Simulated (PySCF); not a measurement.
# AlBrClF: core binding energies at several levels of theory, part 2 of 3

PySCF 2.14.0. Atoms count from 0. Earlier steps stand in the parts before.

### Step 6. Core holes by ΔSCF: PBE, X2C

Job settings and geometry (Å):

```
{"job": {"kind": "xps", "xc": "PBE"}, "charge": 0, "multiplicity": 1}
F     -0.087302     1.744609    -0.003230
Al    -0.026628     0.094024    -0.008843
Cl    -1.810205    -0.967574    -0.028049
Br     1.961531    -0.896570     0.006835
```

Method: delta-SCF UKS PBE, pcX-2 on the ionised atom, pcseg-1 elsewhere, spin-free X2C.

Standard output:

```text
ground state, core basis on atom 0 (F), 108 functions
  cycle   1  E = -3402.20486071  |g| = 7.40e-01
  cycle   2  E = -3401.66280385  |g| = 1.95e+00
  cycle   3  E = -3402.29830283  |g| = 2.01e-01
  cycle   4  E = -3402.30867222  |g| = 8.69e-02
  cycle   5  E = -3402.31067452  |g| = 2.25e-02
  cycle   6  E = -3402.31081252  |g| = 6.42e-03
  cycle   7  E = -3402.31081729  |g| = 8.59e-04
  cycle   8  E = -3402.31081699  |g| = 3.28e-04
  E(ground) = -3402.31479880 Eh
hole in F 1s of atom 0
  cycle   1  E = -3376.00044902  |g| = 2.62e+00
  cycle   2  E = -3375.67412660  |g| = 2.36e+00
  cycle   3  E = -3376.78724021  |g| = 4.59e-01
  cycle   4  E = -3376.74148368  |g| = 4.92e-01
  cycle   5  E = -3376.91057443  |g| = 2.88e-02
  cycle   6  E = -3376.91092596  |g| = 2.10e-02
  cycle   7  E = -3376.91124542  |g| = 6.89e-03
  cycle   8  E = -3376.91127882  |g| = 1.31e-03
  cycle   9  E = -3376.91128040  |g| = 1.72e-04
  E(ion) = -3376.91608012 Eh   <S^2> = 0.7540   hole on atom = 1.000   binding energy = 691.134 eV
ground state, core basis on atom 1 (Al), 119 functions
  cycle   1  E = -3402.31336030  |g| = 2.39e-01
  cycle   2  E = -3402.31102881  |g| = 1.43e-01
  cycle   3  E = -3402.31026646  |g| = 1.56e-01
  cycle   4  E = -3402.31436451  |g| = 1.88e-02
  cycle   5  E = -3402.31441615  |g| = 4.79e-03
  cycle   6  E = -3402.31442679  |g| = 2.91e-04
  E(ground) = -3402.31741686 Eh
hole in Al 1s of atom 1
  cycle   1  E = -3343.72558153  |g| = 4.04e+00
  cycle   2  E = -3342.71199768  |g| = 2.64e+00
  cycle   3  E = -3343.62488428  |g| = 1.23e+00
  cycle   4  E = -3344.60471101  |g| = 5.23e-01
  cycle   5  E = -3344.67800743  |g| = 3.46e-01
  cycle   6  E = -3344.74296902  |g| = 7.67e-02
  cycle   7  E = -3344.74498320  |g| = 2.07e-02
  cycle   8  E = -3344.74517371  |g| = 9.80e-03
  cycle   9  E = -3344.74522889  |g| = 3.58e-03
  cycle  10  E = -3344.74523621  |g| = 3.54e-04
  E(ion) = -3344.74816744 Eh   <S^2> = 0.7516   hole on atom = 1.000   binding energy = 1566.539 eV
hole in Al 2p of atom 1
  cycle   1  E = -3399.00632550  |g| = 1.09e+00
  cycle   2  E = -3398.22616913  |g| = 1.51e+00
  cycle   3  E = -3399.09028152  |g| = 5.14e-01
  cycle   4  E = -3399.27320134  |g| = 1.14e-01
  cycle   5  E = -3399.27978661  |g| = 5.16e-02
  cycle   6  E = -3399.28058051  |g| = 2.32e-02
  cycle   7  E = -3399.28086038  |g| = 4.38e-03
  cycle   8  E = -3399.28087067  |g| = 1.83e-03
  cycle   9  E = -3399.28087116  |g| = 8.05e-04
  cycle  10  E = -3399.28087431  |g| = 5.32e-05
  E(ion) = -3399.28375574 Eh   <S^2> = 0.7530   hole on atom = 1.003   binding energy = 82.550 eV
  2p3/2 = 82.283 eV   2p1/2 = 82.732 eV
ground state, core basis on atom 2 (Cl), 119 functions
  cycle   1  E = -3402.44703281  |g| = 4.14e-01
  cycle   2  E = -3402.44655981  |g| = 7.38e-02
  cycle   3  E = -3402.44483247  |g| = 1.14e-01
  cycle   4  E = -3402.44762990  |g| = 1.78e-02
  cycle   5  E = -3402.44766702  |g| = 7.54e-03
  cycle   6  E = -3402.44768166  |g| = 9.37e-04
  cycle   7  E = -3402.44768064  |g| = 1.04e-04
  E(ground) = -3402.45003021 Eh
hole in Cl 1s of atom 2
  cycle   1  E = -3297.38948015  |g| = 5.56e+00
  cycle   2  E = -3297.66564792  |g| = 2.37e+00
  cycle   3  E = -3298.23292115  |g| = 9.20e-01
  cycle   4  E = -3298.54121838  |g| = 4.60e-01
  cycle   5  E = -3298.62343174  |g| = 2.36e-01
  cycle   6  E = -3298.64298042  |g| = 5.12e-02
  cycle   7  E = -3298.64383558  |g| = 2.70e-02
  cycle   8  E = -3298.64432231  |g| = 5.01e-03
  cycle   9  E = -3298.64433228  |g| = 4.58e-04
  E(ion) = -3298.64651878 Eh   <S^2> = 0.7509   hole on atom = 1.000   binding energy = 2824.637 eV
hole in Cl 2p of atom 2
  cycle   1  E = -3394.40885916  |g| = 1.67e+00
  cycle   2  E = -3394.30742307  |g| = 1.37e+00
  cycle   3  E = -3394.78442781  |g| = 3.67e-01
  cycle   4  E = -3394.84788861  |g| = 2.17e-01
  cycle   5  E = -3394.86832076  |g| = 7.54e-02
  cycle   6  E = -3394.87049717  |g| = 2.71e-02
  cycle   7  E = -3394.87083316  |g| = 5.92e-03
  cycle   8  E = -3394.87084983  |g| = 1.18e-03
  cycle   9  E = -3394.87085203  |g| = 2.11e-04
  E(ion) = -3394.87305750 Eh   <S^2> = 0.7513   hole on atom = 1.001   binding energy = 206.180 eV
  2p3/2 = 205.544 eV   2p1/2 = 207.202 eV
```

Run time: 5.9 s. Hardware: 1 thread of Arm Neoverse V2, shared host; peak memory 0.48 GiB.

The holes in one table. −ε is the ground-state orbital energy:

```
       hole  stands for                    environment  ΔSCF (eV; 2p as the shell's mean)  −ε (eV)   ⟨S²⟩
  F1s on F0          F0          fluorine bonded to Al                             691.13    660.3  0.754
Al1s on Al1         Al1  aluminium bonded to Br, Cl, F                            1566.54   1511.8  0.752
Al2p on Al1         Al1  aluminium bonded to Br, Cl, F                              82.43     70.9  0.753
Cl1s on Cl2         Cl2          chlorine bonded to Al                            2824.64   2748.9  0.751
Cl2p on Cl2         Cl2          chlorine bonded to Al                             206.10    190.6  0.751
```

With the spin-orbit splitting: Al1 2p3/2 82.28, 2p1/2 82.73 eV; Cl2 2p3/2 205.54, 2p1/2 207.20 eV. The table gives each 2p level as the mean over the whole 2p shell (two parts 2p3/2, one part 2p1/2), which differs a little from the single hole in the log.

### Step 7. X-ray photoelectron lines: HF, X2C

Job settings and geometry (Å):

```
{"job": {"kind": "xps", "xc": "HF"}, "charge": 0, "multiplicity": 1}
F     -0.087302     1.744609    -0.003230
Al    -0.026628     0.094024    -0.008843
Cl    -1.810205    -0.967574    -0.028049
Br     1.961531    -0.896570     0.006835
```

Method: delta-SCF UKS HF, pcX-2 on the ionised atom, pcseg-1 elsewhere, spin-free X2C.

Standard output:

```text
ground state, core basis on atom 0 (F), 108 functions
  cycle   1  E = -3399.63101232  |g| = 5.77e-01
  cycle   2  E = -3399.68487214  |g| = 3.80e-01
  cycle   3  E = -3399.70616512  |g| = 3.41e-02
  cycle   4  E = -3399.70662091  |g| = 1.20e-02
  cycle   5  E = -3399.70668120  |g| = 2.18e-03
  cycle   6  E = -3399.70668391  |g| = 4.13e-04
  E(ground) = -3399.70668391 Eh
hole in F 1s of atom 0
  cycle   1  E = -3373.40167307  |g| = 2.56e+00
  cycle   2  E = -3374.07523464  |g| = 1.16e+00
  cycle   3  E = -3374.28816692  |g| = 7.32e-02
  cycle   4  E = -3374.28950805  |g| = 1.63e-02
  cycle   5  E = -3374.28969116  |g| = 5.93e-03
  cycle   6  E = -3374.28971829  |g| = 1.17e-03
  cycle   7  E = -3374.28971931  |g| = 3.54e-04
  E(ion) = -3374.28971931 Eh   <S^2> = 0.7606   hole on atom = 1.000   binding energy = 691.631 eV
ground state, core basis on atom 1 (Al), 119 functions
  cycle   1  E = -3399.70923137  |g| = 8.53e-02
  cycle   2  E = -3399.70982251  |g| = 3.84e-02
  cycle   3  E = -3399.71003138  |g| = 9.04e-03
  cycle   4  E = -3399.71004580  |g| = 7.85e-04
  cycle   5  E = -3399.71004607  |g| = 2.61e-04
  E(ground) = -3399.71004607 Eh
hole in Al 1s of atom 1
  cycle   1  E = -3341.00992084  |g| = 3.96e+00
  cycle   2  E = -3341.85586543  |g| = 9.99e-01
  cycle   3  E = -3341.97410862  |g| = 1.54e-01
  cycle   4  E = -3341.98421662  |g| = 5.65e-02
  cycle   5  E = -3341.98581294  |g| = 9.39e-03
  cycle   6  E = -3341.98589252  |g| = 4.61e-03
  cycle   7  E = -3341.98591859  |g| = 1.43e-03
  cycle   8  E = -3341.98592405  |g| = 5.71e-04
  cycle   9  E = -3341.98592507  |g| = 2.63e-04
  E(ion) = -3341.98592507 Eh   <S^2> = 0.7542   hole on atom = 1.000   binding energy = 1570.753 eV
hole in Al 2p of atom 1
  cycle   1  E = -3396.40624852  |g| = 1.07e+00
  cycle   2  E = -3396.61641991  |g| = 3.96e-01
  cycle   3  E = -3396.66047893  |g| = 7.18e-02
  cycle   4  E = -3396.66317274  |g| = 2.17e-02
  cycle   5  E = -3396.66350342  |g| = 6.90e-03
  cycle   6  E = -3396.66355522  |g| = 3.26e-03
  cycle   7  E = -3396.66357457  |g| = 1.10e-03
  cycle   8  E = -3396.66357807  |g| = 5.03e-04
  cycle   9  E = -3396.66357899  |g| = 1.78e-04
  E(ion) = -3396.66357899 Eh   <S^2> = 0.7555   hole on atom = 1.003   binding energy = 82.899 eV
  2p3/2 = 82.728 eV   2p1/2 = 83.130 eV
ground state, core basis on atom 2 (Cl), 119 functions
  cycle   1  E = -3399.83624464  |g| = 1.15e-01
  cycle   2  E = -3399.83644937  |g| = 9.55e-03
  cycle   3  E = -3399.83645937  |g| = 2.91e-03
  cycle   4  E = -3399.83646099  |g| = 9.81e-04
  cycle   5  E = -3399.83646126  |g| = 3.31e-04
  E(ground) = -3399.83646126 Eh
hole in Cl 1s of atom 2
  cycle   1  E = -3294.61173680  |g| = 5.42e+00
  cycle   2  E = -3295.71511585  |g| = 1.14e+00
  cycle   3  E = -3295.82301355  |g| = 9.70e-02
  cycle   4  E = -3295.82448638  |g| = 1.27e-02
  cycle   5  E = -3295.82454261  |g| = 4.97e-03
  cycle   6  E = -3295.82455484  |g| = 1.71e-03
  cycle   7  E = -3295.82455761  |g| = 5.06e-04
  cycle   8  E = -3295.82455799  |g| = 1.27e-04
  E(ion) = -3295.82455799 Eh   <S^2> = 0.7526   hole on atom = 1.000   binding energy = 2830.308 eV
hole in Cl 2p of atom 2
  cycle   1  E = -3391.79269443  |g| = 1.63e+00
  cycle   2  E = -3392.19538526  |g| = 5.48e-01
  cycle   3  E = -3392.23719808  |g| = 2.81e-02
  cycle   4  E = -3392.23759637  |g| = 1.04e-02
  cycle   5  E = -3392.23766743  |g| = 5.27e-03
  cycle   6  E = -3392.23769108  |g| = 1.94e-03
  cycle   7  E = -3392.23769627  |g| = 5.21e-04
  cycle   8  E = -3392.23769670  |g| = 2.00e-04
  E(ion) = -3392.23769670 Eh   <S^2> = 0.7573   hole on atom = 1.001   binding energy = 206.773 eV
  2p3/2 = 206.222 eV   2p1/2 = 207.828 eV
```

It took 12 s on 1 thread of Arm Neoverse V2, shared host; peak memory 0.48 GiB.

The holes in one table. −ε is the ground-state orbital energy:

```
       hole  stands for                    environment  ΔSCF (eV; 2p as the shell's mean)  −ε (eV)   ⟨S²⟩
  F1s on F0          F0          fluorine bonded to Al                             691.63    715.8  0.761
Al1s on Al1         Al1  aluminium bonded to Br, Cl, F                            1570.75   1597.3  0.754
Al2p on Al1         Al1  aluminium bonded to Br, Cl, F                              82.86     89.9  0.756
Cl1s on Cl2         Cl2          chlorine bonded to Al                            2830.31   2863.3  0.753
Cl2p on Cl2         Cl2          chlorine bonded to Al                             206.76    218.9  0.757
```

With the spin-orbit splitting: Al1 2p3/2 82.73, 2p1/2 83.13 eV; Cl2 2p3/2 206.22, 2p1/2 207.83 eV. The table gives each 2p level as the mean over the whole 2p shell (two parts 2p3/2, one part 2p1/2), which differs a little from the single hole in the log.

### Step 8. Core holes by ΔSCF: SCAN, X2C

Job settings and geometry (Å):

```
{"job": {"kind": "xps", "basis": "pcX-1"}, "charge": 0, "multiplicity": 1}
F     -0.087302     1.744609    -0.003230
Al    -0.026628     0.094024    -0.008843
Cl    -1.810205    -0.967574    -0.028049
Br     1.961531    -0.896570     0.006835
```

With the program's defaults for keys left out, this is: delta-SCF UKS SCAN, pcX-1 on the ionised atom, pcseg-1 elsewhere, spin-free X2C.

Standard output:

```text
ground state, core basis on atom 0 (F), 87 functions
  cycle   1  E = -3402.93134297  |g| = 7.52e-01
  cycle   2  E = -3402.61478660  |g| = 1.59e+00
  cycle   3  E = -3403.02417922  |g| = 1.52e-01
  cycle   4  E = -3403.02976597  |g| = 6.48e-02
  cycle   5  E = -3403.03075911  |g| = 1.74e-02
  cycle   6  E = -3403.03081834  |g| = 6.12e-03
  cycle   7  E = -3403.03082864  |g| = 7.19e-04
  cycle   8  E = -3403.03082774  |g| = 3.66e-04
  E(ground) = -3403.20987607 Eh
hole in F 1s of atom 0
  cycle   1  E = -3376.70038849  |g| = 2.57e+00
  cycle   2  E = -3376.65824840  |g| = 2.06e+00
  cycle   3  E = -3377.51209399  |g| = 3.39e-01
  cycle   4  E = -3377.51229840  |g| = 2.90e-01
  cycle   5  E = -3377.57338825  |g| = 2.11e-02
  cycle   6  E = -3377.57365850  |g| = 5.30e-03
  cycle   7  E = -3377.57367548  |g| = 2.02e-03
  cycle   8  E = -3377.57367461  |g| = 9.27e-04
  cycle   9  E = -3377.57367440  |g| = 2.25e-04
  E(ion) = -3377.75869414 Eh   <S^2> = 0.7559   hole on atom = 1.000   binding energy = 692.562 eV
ground state, core basis on atom 1 (Al), 99 functions
  cycle   1  E = -3403.11339621  |g| = 1.63e-01
  cycle   2  E = -3403.11285910  |g| = 8.75e-02
  cycle   3  E = -3403.11283713  |g| = 8.01e-02
  cycle   4  E = -3403.11385115  |g| = 1.10e-02
  cycle   5  E = -3403.11386248  |g| = 1.11e-03
  cycle   6  E = -3403.11386242  |g| = 1.55e-04
  E(ground) = -3403.25192197 Eh
hole in Al 1s of atom 1
  cycle   1  E = -3344.42806276  |g| = 3.97e+00
  cycle   2  E = -3344.08829646  |g| = 2.22e+00
  cycle   3  E = -3344.67052876  |g| = 1.02e+00
  cycle   4  E = -3345.36020199  |g| = 3.43e-01
  cycle   5  E = -3345.39804279  |g| = 2.08e-01
  cycle   6  E = -3345.41830831  |g| = 5.01e-02
  cycle   7  E = -3345.41908689  |g| = 1.42e-02
  cycle   8  E = -3345.41918285  |g| = 6.87e-03
  cycle   9  E = -3345.41921625  |g| = 1.80e-03
  cycle  10  E = -3345.41921786  |g| = 2.48e-04
  E(ion) = -3345.55763636 Eh   <S^2> = 0.7521   hole on atom = 1.000   binding energy = 1569.941 eV
hole in Al 2p of atom 1
  cycle   1  E = -3399.76728548  |g| = 1.07e+00
  cycle   2  E = -3399.35814393  |g| = 1.22e+00
  cycle   3  E = -3399.90171171  |g| = 4.32e-01
  cycle   4  E = -3400.03449880  |g| = 7.39e-02
  cycle   5  E = -3400.03706834  |g| = 1.82e-02
  cycle   6  E = -3400.03720430  |g| = 1.14e-02
  cycle   7  E = -3400.03729115  |g| = 3.46e-03
  cycle   8  E = -3400.03729994  |g| = 6.52e-04
  cycle   9  E = -3400.03730078  |g| = 3.53e-04
  E(ion) = -3400.17972320 Eh   <S^2> = 0.7530   hole on atom = 1.004   binding energy = 83.599 eV
  2p3/2 = 83.239 eV   2p1/2 = 83.734 eV
ground state, core basis on atom 2 (Cl), 99 functions
  cycle   1  E = -3403.21503517  |g| = 3.13e-01
  cycle   2  E = -3403.21489875  |g| = 4.89e-02
  cycle   3  E = -3403.21438307  |g| = 6.79e-02
  cycle   4  E = -3403.21552036  |g| = 6.73e-03
  cycle   5  E = -3403.21552233  |g| = 5.51e-03
  cycle   6  E = -3403.21552767  |g| = 3.09e-04
  E(ground) = -3403.37406292 Eh
hole in Cl 1s of atom 2
  cycle   1  E = -3297.99546334  |g| = 5.47e+00
  cycle   2  E = -3298.66997571  |g| = 2.04e+00
  cycle   3  E = -3299.08454773  |g| = 5.98e-01
  cycle   4  E = -3299.18672431  |g| = 3.23e-01
  cycle   5  E = -3299.23025508  |g| = 1.12e-01
  cycle   6  E = -3299.23413890  |g| = 3.21e-02
  cycle   7  E = -3299.23433621  |g| = 2.20e-02
  cycle   8  E = -3299.23465855  |g| = 3.26e-03
  cycle   9  E = -3299.23466602  |g| = 5.30e-04
  cycle  10  E = -3299.23466528  |g| = 4.84e-05
  E(ion) = -3299.40134734 Eh   <S^2> = 0.7521   hole on atom = 1.000   binding energy = 2829.242 eV
hole in Cl 2p of atom 2
  cycle   1  E = -3395.13011768  |g| = 1.69e+00
  cycle   2  E = -3395.27144761  |g| = 1.12e+00
  cycle   3  E = -3395.55483615  |g| = 2.33e-01
  cycle   4  E = -3395.57217104  |g| = 1.71e-01
  cycle   5  E = -3395.58496935  |g| = 3.93e-02
  cycle   6  E = -3395.58550473  |g| = 1.57e-02
  cycle   7  E = -3395.58563973  |g| = 3.47e-03
  cycle   8  E = -3395.58564857  |g| = 6.44e-04
  cycle   9  E = -3395.58564808  |g| = 1.11e-04
  E(ion) = -3395.75433758 Eh   <S^2> = 0.7516   hole on atom = 1.001   binding energy = 207.343 eV
  2p3/2 = 206.754 eV   2p1/2 = 208.396 eV
```

Run time: 7.1 s. Hardware: 1 thread of Arm Neoverse V2, shared host; peak memory 0.48 GiB.

The holes in one table. −ε is the ground-state orbital energy:

```
       hole  stands for                    environment  ΔSCF (eV; 2p as the shell's mean)  −ε (eV)   ⟨S²⟩
  F1s on F0          F0          fluorine bonded to Al                             692.56    665.9  0.756
Al1s on Al1         Al1  aluminium bonded to Br, Cl, F                            1569.94   1520.8  0.752
Al2p on Al1         Al1  aluminium bonded to Br, Cl, F                              83.40     73.3  0.753
Cl1s on Cl2         Cl2          chlorine bonded to Al                            2829.24   2764.2  0.752
Cl2p on Cl2         Cl2          chlorine bonded to Al                             207.30    194.0  0.752
```

With the spin-orbit splitting: Al1 2p3/2 83.24, 2p1/2 83.73 eV; Cl2 2p3/2 206.75, 2p1/2 208.40 eV. The table gives each 2p level as the mean over the whole 2p shell (two parts 2p3/2, one part 2p1/2), which differs a little from the single hole in the log.

### Step 9. X-ray photoelectron lines: SCAN, X2C

Job settings and geometry (Å):

```
{"job": {"kind": "xps", "basis": "def2-TZVP"}, "charge": 0, "multiplicity": 1}
F     -0.087302     1.744609    -0.003230
Al    -0.026628     0.094024    -0.008843
Cl    -1.810205    -0.967574    -0.028049
Br     1.961531    -0.896570     0.006835
```

With the program's defaults for keys left out, this is: delta-SCF UKS SCAN, def2-TZVP on the ionised atom, pcseg-1 elsewhere, spin-free X2C.

Standard output:

```text
ground state, core basis on atom 0 (F), 94 functions
  cycle   1  E = -3402.98928681  |g| = 7.50e-01
  cycle   2  E = -3402.63109263  |g| = 1.67e+00
  cycle   3  E = -3403.08478768  |g| = 1.55e-01
  cycle   4  E = -3403.09081163  |g| = 6.51e-02
  cycle   5  E = -3403.09195996  |g| = 1.60e-02
  cycle   6  E = -3403.09201953  |g| = 4.67e-03
  cycle   7  E = -3403.09202354  |g| = 7.33e-04
  cycle   8  E = -3403.09202429  |g| = 3.08e-04
  E(ground) = -3403.27123240 Eh
hole in F 1s of atom 0
  cycle   1  E = -3376.74778003  |g| = 2.46e+00
  cycle   2  E = -3376.74209449  |g| = 1.82e+00
  cycle   3  E = -3377.53742327  |g| = 3.72e-01
  cycle   4  E = -3377.55516081  |g| = 2.80e-01
  cycle   5  E = -3377.61148398  |g| = 2.66e-02
  cycle   6  E = -3377.61186446  |g| = 5.15e-03
  cycle   7  E = -3377.61188018  |g| = 2.00e-03
  cycle   8  E = -3377.61188172  |g| = 9.46e-04
  cycle   9  E = -3377.61188440  |g| = 2.43e-04
  E(ion) = -3377.79815308 Eh   <S^2> = 0.7557   hole on atom = 1.000   binding energy = 693.158 eV
ground state, core basis on atom 1 (Al), 96 functions
  cycle   1  E = -3403.08605393  |g| = 1.45e-01
  cycle   2  E = -3403.07822552  |g| = 2.61e-01
  cycle   3  E = -3403.08957714  |g| = 1.33e-02
  cycle   4  E = -3403.08960760  |g| = 4.06e-03
  cycle   5  E = -3403.08961122  |g| = 1.10e-03
  cycle   6  E = -3403.08961013  |g| = 1.35e-04
  E(ground) = -3403.22859398 Eh
hole in Al 1s of atom 1
  cycle   1  E = -3344.39368728  |g| = 2.90e+00
  cycle   2  E = -3344.03973712  |g| = 1.96e+00
  cycle   3  E = -3344.67262062  |g| = 9.20e-01
  cycle   4  E = -3345.27798852  |g| = 2.06e-01
  cycle   5  E = -3345.27904031  |g| = 1.90e-01
  cycle   6  E = -3345.29736971  |g| = 3.14e-02
  cycle   7  E = -3345.29773481  |g| = 1.06e-02
  cycle   8  E = -3345.29778659  |g| = 4.82e-03
  cycle   9  E = -3345.29780352  |g| = 1.33e-03
  cycle  10  E = -3345.29780582  |g| = 1.81e-04
  E(ion) = -3345.43712885 Eh   <S^2> = 0.7518   hole on atom = 1.000   binding energy = 1572.586 eV
hole in Al 2p of atom 1
  cycle   1  E = -3399.74610666  |g| = 1.05e+00
  cycle   2  E = -3399.32768865  |g| = 1.19e+00
  cycle   3  E = -3399.85850054  |g| = 4.61e-01
  cycle   4  E = -3400.00878582  |g| = 5.94e-02
  cycle   5  E = -3400.01017080  |g| = 2.66e-02
  cycle   6  E = -3400.01050064  |g| = 1.74e-02
  cycle   7  E = -3400.01061481  |g| = 3.62e-03
  cycle   8  E = -3400.01062032  |g| = 1.61e-03
  cycle   9  E = -3400.01062324  |g| = 5.17e-04
  cycle  10  E = -3400.01062437  |g| = 8.81e-05
  E(ion) = -3400.15441989 Eh   <S^2> = 0.7531   hole on atom = 1.004   binding energy = 83.653 eV
  2p3/2 = 83.294 eV   2p1/2 = 83.786 eV
ground state, core basis on atom 2 (Cl), 96 functions
  cycle   1  E = -3403.06485946  |g| = 5.02e-02
  cycle   2  E = -3403.06444795  |g| = 6.32e-02
  cycle   3  E = -3403.06521448  |g| = 1.64e-02
  cycle   4  E = -3403.06524775  |g| = 4.17e-03
  cycle   5  E = -3403.06525527  |g| = 8.66e-04
  cycle   6  E = -3403.06525313  |g| = 1.44e-04
  E(ground) = -3403.22254615 Eh
hole in Cl 1s of atom 2
  cycle   1  E = -3297.83753040  |g| = 3.72e+00
  cycle   2  E = -3298.36255406  |g| = 1.61e+00
  cycle   3  E = -3298.79685847  |g| = 4.90e-01
  cycle   4  E = -3298.90107611  |g| = 2.51e-01
  cycle   5  E = -3298.92578746  |g| = 9.42e-02
  cycle   6  E = -3298.92868383  |g| = 2.57e-02
  cycle   7  E = -3298.92903594  |g| = 8.09e-03
  cycle   8  E = -3298.92907511  |g| = 2.62e-03
  cycle   9  E = -3298.92908060  |g| = 2.16e-04
  E(ion) = -3299.09760858 Eh   <S^2> = 0.7518   hole on atom = 1.000   binding energy = 2833.384 eV
hole in Cl 2p of atom 2
  cycle   1  E = -3394.97235492  |g| = 1.61e+00
  cycle   2  E = -3395.06431277  |g| = 1.04e+00
  cycle   3  E = -3395.37228614  |g| = 2.75e-01
  cycle   4  E = -3395.40774522  |g| = 1.56e-01
  cycle   5  E = -3395.41755793  |g| = 5.06e-02
  cycle   6  E = -3395.41855292  |g| = 1.51e-02
  cycle   7  E = -3395.41867091  |g| = 4.37e-03
  cycle   8  E = -3395.41868140  |g| = 1.05e-03
  cycle   9  E = -3395.41868197  |g| = 2.45e-04
  E(ion) = -3395.58634789 Eh   <S^2> = 0.7514   hole on atom = 1.001   binding energy = 207.792 eV
  2p3/2 = 207.220 eV   2p1/2 = 208.840 eV
```

Wall time 7.4 s (1 thread of Arm Neoverse V2, shared host); peak memory 0.48 GiB.

Binding energies by hole, beside the orbital energy of the ground state; the difference holds orbital relaxation and, for a density functional, its self-interaction error:

```
       hole  stands for                    environment  ΔSCF (eV; 2p as the shell's mean)  −ε (eV)   ⟨S²⟩
  F1s on F0          F0          fluorine bonded to Al                             693.16    666.5  0.756
Al1s on Al1         Al1  aluminium bonded to Br, Cl, F                            1572.59   1521.4  0.752
Al2p on Al1         Al1  aluminium bonded to Br, Cl, F                              83.46     73.3  0.753
Cl1s on Cl2         Cl2          chlorine bonded to Al                            2833.38   2764.9  0.752
Cl2p on Cl2         Cl2          chlorine bonded to Al                             207.76    194.2  0.751
```

With the spin-orbit splitting: Al1 2p3/2 83.29, 2p1/2 83.79 eV; Cl2 2p3/2 207.22, 2p1/2 208.84 eV. The table gives each 2p level as the mean over the whole 2p shell (two parts 2p3/2, one part 2p1/2), which differs a little from the single hole in the log.

(Continued in part 3 of 3.)
